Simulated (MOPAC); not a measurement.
**[C2H6Se2]+ (SMILES C[Se][Se+]C) at PM6-DH2(4 orbitals) (COSMO acetone, active occupied 2, ci CI, root 3)**

What is the energy difference between two shapes of [C2H6Se2]+ at PM6-DH2(4 orbitals) (COSMO acetone, active occupied 2, ci CI, root 3)? 

Program for the calculation: MOPAC 23.2.5.

8 further runs of the same task are left out: 4 that didn't finish, 4 set aside as unsound or not needed.

### Step 1. The structure to begin with

[C2H6Se2]+: 10 atoms, total charge +1, spin state doublet. SMILES: `C[Se][Se+]C`. The shape comes from GFN2-xTB, which is rough for such elements, and wasn't checked as a minimum. This is one conformer, not always the lowest.

Bond lengths: C1–Se2 1.946 Å, Se2–Se3 2.283 Å, Se3–C4 1.946 Å, C1–H5 1.088 Å, C1–H6 1.088 Å, C1–H7 1.089 Å, C4–H8 1.088 Å, C4–H9 1.089 Å, C4–H10 1.088 Å. Some angles: C1–Se2–Se3 99.1°, Se2–Se3–C4 99.2°, Se2–C1–H5 109.9°, Se2–C1–H6 110.2°, Se2–C1–H7 107.1°, Se3–C4–H8 110.1°, Se3–C4–H9 107.1°, Se3–C4–H10 109.9°, H5–C1–H6 110.4°, H5–C1–H7 109.6°.

### Step 2. The excited states at PM6-DH2(4 orbitals) (COSMO acetone, active occupied 2, ci CI, root 3)

File job.mop:

```
PM6-DH2 MECI ITRY=300 C.I.=(4,2) EPS=20.5 SHIFT=-5 ++
DOUBLET RHF 1SCF ROOT=3 CHARGE=1 AUX(PRECISION=9) THREADS=1

C[Se][Se+]C
C     -2.370740 +1     0.414920 +1     0.068110 +1
Se    -0.641440 +1     0.466350 +1    -0.823370 +1
Se     0.631280 +1    -0.513810 +1     0.798900 +1
C      2.371790 +1    -0.410350 +1    -0.065710 +1
H     -2.347740 +1     1.043240 +1     0.956120 +1
H     -2.625060 +1    -0.608850 +1     0.334190 +1
H     -3.104940 +1     0.803720 +1    -0.635230 +1
H      2.332700 +1    -0.885090 +1    -1.043640 +1
H      3.077800 +1    -0.940070 +1     0.571370 +1
H      2.676340 +1     0.629940 +1    -0.160730 +1
```

Launch:

```bash
mopac job.mop
```

job.out:

```text
MOPAC v23.2.5
PM6-DH2 CALCULATION RESULTS

 *  PM6-DH2    - CORRECT DISPERSION AND HYDROGEN BOND TERMS USING PM6-DH2
 *  DOUBLET    - SPIN STATE DEFINED AS A DOUBLET
 *  RHF        - RESTRICTED HARTREE-FOCK CALCULATION
 *
 *
 *
 *                 CHARGE ON SYSTEM = +1
 *
 *
 *
 *  C.I.=(N,M) - 2 DOUBLY FILLED LEVELS USED IN A C.I. INVOLVING 4 M.O.'S
 *  ROOT       - IN A C.I. CALCULATION, ROOT "3" TO BE OPTIMIZED.
 *  EPS=20.5   - USE COSMO IMPLICIT SOLVATION MODEL
 *  1SCF       - DO 1 SCF AND THEN STOP
 *  THREADS=1  - MULTI-THREADING NOT USED
 *  SHIFT      - A DAMPING FACTOR OF   -5.00 DEFINED
 *  ITRY=      - DO A MAXIMUM OF   300 ITERATIONS FOR SCF
 *  AUX        - OUTPUT AUXILIARY INFORMATION
 *  MECI       - M.E.C.I. WORKING TO BE PRINTED
PM6-DH2 MECI ITRY=300 C.I.=(4,2) EPS=20.5 SHIFT=-5 DOUBLET RHF 1SCF ROOT=3 CHARGE=1 AUX(PRECISION=9) THREADS=1

 C[Se][Se+]C
   ATOM   CHEMICAL          X               Y               Z
  NUMBER   SYMBOL      (ANGSTROMS)     (ANGSTROMS)     (ANGSTROMS)

     1       C         -2.37074000  *   0.41492000  *   0.06811000  *
     2      Se         -0.64144000  *   0.46635000  *  -0.82337000  *
     3      Se          0.63128000  *  -0.51381000  *   0.79890000  *
     4       C          2.37179000  *  -0.41035000  *  -0.06571000  *
     5       H         -2.34774000  *   1.04324000  *   0.95612000  *
     6       H         -2.62506000  *  -0.60885000  *   0.33419000  *
     7       H         -3.10494000  *   0.80372000  *  -0.63523000  *
     8       H          2.33270000  *  -0.88509000  *  -1.04364000  *
     9       H          3.07780000  *  -0.94007000  *   0.57137000  *
    10       H          2.67634000  *   0.62994000  *  -0.16073000  *

          CARTESIAN COORDINATES

    NO.       ATOM           X           Y           Z

     1         C         -2.3707      0.4149      0.0681
     2        Se         -0.6414      0.4664     -0.8234
     3        Se          0.6313     -0.5138      0.7989
     4         C          2.3718     -0.4104     -0.0657
     5         H         -2.3477      1.0432      0.9561
     6         H         -2.6251     -0.6089      0.3342
     7         H         -3.1049      0.8037     -0.6352
     8         H          2.3327     -0.8851     -1.0436
     9         H          3.0778     -0.9401      0.5714
    10         H          2.6763      0.6299     -0.1607

           Empirical Formula: C2 H6 Se2  =    10 atoms

      MOLECULAR POINT GROUP   :   C2h

 DOUBLET STATE CALCULATION

      THERE ARE   12 DOUBLY FILLED LEVELS

      RHF CALCULATION, NO. OF DOUBLY OCCUPIED LEVELS = 12

                       NO. OF SINGLY OCCUPIED LEVELS =    1

          *********************************************
          *                                           *
          *                 WARNING                   *
          *                                           *
          *********************************************

          Dispersion parameters missing for Selenium

          *********************************************
          *                                           *
          *              END OF WARNING               *
          *                                           *
          *********************************************

 -------------------------------------------------------------------------------
 PM6-DH2 MECI ITRY=300 C.I.=(4,2) EPS=20.5 SHIFT=-5 DOUBLET RHF 1SCF ROOT=3 CHARGE=1 AUX(PRECISION=9) THREADS=1

 C[Se][Se+]C

     1SCF WAS SPECIFIED, SO BFGS WAS NOT USED
     SCF FIELD WAS ACHIEVED

                              PM6-DH2 CALCULATION

          FINAL HEAT OF FORMATION =        180.45533 KCAL/MOL =     755.02510 KJ/MOL
          VAN DER WAALS AREA      =        134.64 SQUARE ANGSTROMS

          DIELECTRIC ENERGY       =         -2.18120 EV
          COSMO AREA              =        134.64 SQUARE ANGSTROMS
          COSMO VOLUME            =        125.05 CUBIC ANGSTROMS

          IONIZATION POTENTIAL    =          8.501128 EV          STATE:   1 DOUBLET Au
          HOMO (SOMO) LUMO (EV)   =      -10.267 ( -5.925) -2.156
          NO. OF FILLED LEVELS    =         12
          AND NO. OF OPEN LEVELS  =          1
          MOLECULAR WEIGHT        =        187.9894         POINT GROUP:  C2h

          MOLECULAR DIMENSIONS (Angstroms)

            Atom       Atom       Distance
            H     9    H     7     6.53628
            H    10    H     6     2.96489
            H     8    H     5     2.83783

          SCF CALCULATIONS        =          2

          WALL-CLOCK TIME         =      0.020 SECONDS
          COMPUTATION TIME        =      0.021 SECONDS

   ATOM   CHEMICAL          X               Y               Z
  NUMBER   SYMBOL      (ANGSTROMS)     (ANGSTROMS)     (ANGSTROMS)

     1       C         -2.37074000  *   0.41492000  *   0.06811000  *
     2      Se         -0.64144000  *   0.46635000  *  -0.82337000  *
     3      Se          0.63128000  *  -0.51381000  *   0.79890000  *
     4       C          2.37179000  *  -0.41035000  *  -0.06571000  *
     5       H         -2.34774000  *   1.04324000  *   0.95612000  *
     6       H         -2.62506000  *  -0.60885000  *   0.33419000  *
     7       H         -3.10494000  *   0.80372000  *  -0.63523000  *
     8       H          2.33270000  *  -0.88509000  *  -1.04364000  *
     9       H          3.07780000  *  -0.94007000  *   0.57137000  *
    10       H          2.67634000  *   0.62994000  *  -0.16073000  *

                             CARTESIAN COORDINATES

   1    C       -2.370740000     0.414920000     0.068110000
   2   Se       -0.641440000     0.466350000    -0.823370000
   3   Se        0.631280000    -0.513810000     0.798900000
   4    C        2.371790000    -0.410350000    -0.065710000
   5    H       -2.347740000     1.043240000     0.956120000
   6    H       -2.625060000    -0.608850000     0.334190000
   7    H       -3.104940000     0.803720000    -0.635230000
   8    H        2.332700000    -0.885090000    -1.043640000
   9    H        3.077800000    -0.940070000     0.571370000
  10    H        2.676340000     0.629940000    -0.160730000

           Empirical Formula: C2 H6 Se2  =    10 atoms

      MOLECULAR POINT GROUP   :   C2h

                  EIGENVALUES
 -25.76682 -25.21979 -20.97514 -20.20624 -15.56533 -15.04453 -14.73325 -14.67347
 -13.55878 -12.44837 -11.62650 -10.26688  -5.92528  -2.15599  -0.18007   0.28620
   5.27517   5.27700   5.29874   5.30570   6.19069   6.19833

              NET ATOMIC CHARGES AND DIPOLE CONTRIBUTIONS

  ATOM NO.   TYPE          CHARGE      No. of ELECS.   s-Pop       p-Pop
    1          C          -0.557111        4.5571     1.10053     3.45658
    2         Se           0.412007        5.5880     1.98524     3.60275
    3         Se           0.411198        5.5888     1.98522     3.60358
    4          C          -0.556908        4.5569     1.10048     3.45643
    5          H           0.218343        0.7817     0.78166
    6          H           0.215331        0.7847     0.78467
    7          H           0.211931        0.7881     0.78807
    8          H           0.214870        0.7851     0.78513
    9          H           0.211900        0.7881     0.78810
   10          H           0.218439        0.7816     0.78156
 DIPOLE           X         Y         Z       TOTAL
 POINT-CHG.     0.007     0.062     0.028     0.068
 HYBRID         0.004     0.018     0.008     0.020
 SUM            0.011     0.080     0.036     0.088

          ATOMIC ORBITAL ELECTRON POPULATIONS

     Atom    s        px        py        pz
    1  C   1.10053   1.06411   1.20490   1.18758
    2 Se   1.98524   1.05677   1.45017   1.09581
    3 Se   1.98522   1.05517   1.43444   1.11398
    4  C   1.10048   1.06305   1.20630   1.18709
    5  H   0.78166
    6  H   0.78467
    7  H   0.78807
    8  H   0.78513
    9  H   0.78810
   10  H   0.78156

          MULTI-ELECTRON CONFIGURATION INTERACTION CALCULATION

          COMPONENT OF SPIN  =  0.5

           NO OF CONFIGURATIONS CONSIDERED = 24

 CONFIGURATIONS CONSIDERED IN C.I.
 M.O. NUMBER :        11  12  13  14
          ENERGY

              1        1   1   1   0
         -1.4618       1   1   0   0

              2        1   1   1   0
          1.0041       1   0   1   0

              3        1   1   1   0
          0.9135       1   0   0   1

              4        1   1   1   0
          2.5489       0   1   1   0

              5        1   1   1   0
          4.1047       0   1   0   1

              6        1   1   1   0
          6.5208       0   0   1   1

              7        1   1   0   1
          0.1239       1   1   0   0

              8        1   1   0   1
          2.5263       1   0   1   0

              9        1   1   0   1
          3.7166       1   0   0   1

             10        1   1   0   1
          3.2373       0   1   1   0

             11        1   1   0   1
          6.0739       0   1   0   1

             12        1   1   0   1
          8.4266       0   0   1   1

             13        1   0   1   1
          2.3989       1   1   0   0

             14        1   0   1   1
          4.8291       1   0   1   0

             15        1   0   1   1
          5.9559       1   0   0   1

             16        1   0   1   1
          5.6413       0   1   1   0

             17        1   0   1   1
          8.4144       0   1   0   1

             18        1   0   1   1
         10.7948       0   0   1   1

             19        0   1   1   1
          4.0531       1   1   0   0

             20        0   1   1   1
          6.5846       1   0   1   0

             21        0   1   1   1
          6.8775       1   0   0   1

             22        0   1   1   1
          8.6392       0   1   1   0

             23        0   1   1   1
         10.5785       0   1   0   1

             24        0   1   1   1
         13.0601       0   0   1   1

  STATE       ENERGY (EV)        Q.N.  SPIN   SYMMETRY              POLARIZATION
         ABSOLUTE     RELATIVE                                X           Y           Z

    1    -1.715664    0.000000     1   DOUBLET     Bg        0.3867      0.1346      0.3023
    2    -0.588284    1.127380     1   DOUBLET     Bu
    3     0.332360    2.048024     1   QUARTET     Ag
    4+    0.563939    2.279603     1+  DOUBLET     Au
    5     1.159324    2.874988     1   DOUBLET     Ag        0.0002      0.0058      0.0012
    6     2.384389    4.100053     2   DOUBLET     Ag        0.0003      0.0096      0.0020
    7     2.577672    4.293335     1   QUARTET     Au
    8     3.537577    5.253241     2   DOUBLET     Au
    9     3.728981    5.444645     3   DOUBLET     Au
   10     3.819411    5.535074     3   DOUBLET     Ag
   11     4.955637    6.671301     2   DOUBLET     Bu        0.0000      0.0000      0.0000
   12     5.110159    6.825823     1   QUARTET     Bg
   13     5.309643    7.025306     4   DOUBLET     Au
   14     5.742755    7.458419     4   DOUBLET     Ag
   15     5.847952    7.563615     2   DOUBLET     Bg        0.0312      0.0245      0.0725
   16     5.883497    7.599161     3   DOUBLET     Bg        0.0002      0.0008      0.0029
   17     6.275460    7.991124     1   QUARTET     Bu
   18     7.171786    8.887450     3   DOUBLET     Bu        0.0001      0.0001      0.0003
   19     7.415489    9.131153     4   DOUBLET     Bg        0.0749      0.1374      0.4835
   20     8.602912   10.318576     4   DOUBLET     Bu
   21    10.737591   12.453254     5   DOUBLET     Bu
   22    11.163571   12.879235     5   DOUBLET     Bg        0.0000      0.0008      0.0043
   23    11.728404   13.444068     5   DOUBLET     Ag
   24    13.335683   15.051347     5   DOUBLET     Au

           'RELATIVE ENERGY' Is relative to the lowest state calculated.
           This may or may not be the ground state.
           The "+" symbol indicates the root used.

 *                    *
 * JOB ENDED NORMALLY *
 *                    *

 TOTAL JOB TIME:             0.03 SECONDS

 == MOPAC DONE ==
```

It took 0.06 s on 1 thread of Arm Neoverse N1, shared host.

The roots found:

```csv
excited state,energy (eV),label
1,1.127,doublet
2,2.048,quartet
3,2.280,doublet
4,2.875,doublet
5,4.100,doublet
6,4.293,quartet
7,5.253,doublet
8,5.445,doublet
9,5.535,doublet
10,6.671,doublet
11,6.826,quartet
12,7.025,doublet
13,7.458,doublet
14,7.564,doublet
15,7.599,doublet
16,7.991,quartet
17,8.887,doublet
18,9.131,doublet
19,10.319,doublet
20,12.453,doublet
```

(Continued in part 2 of 2.)
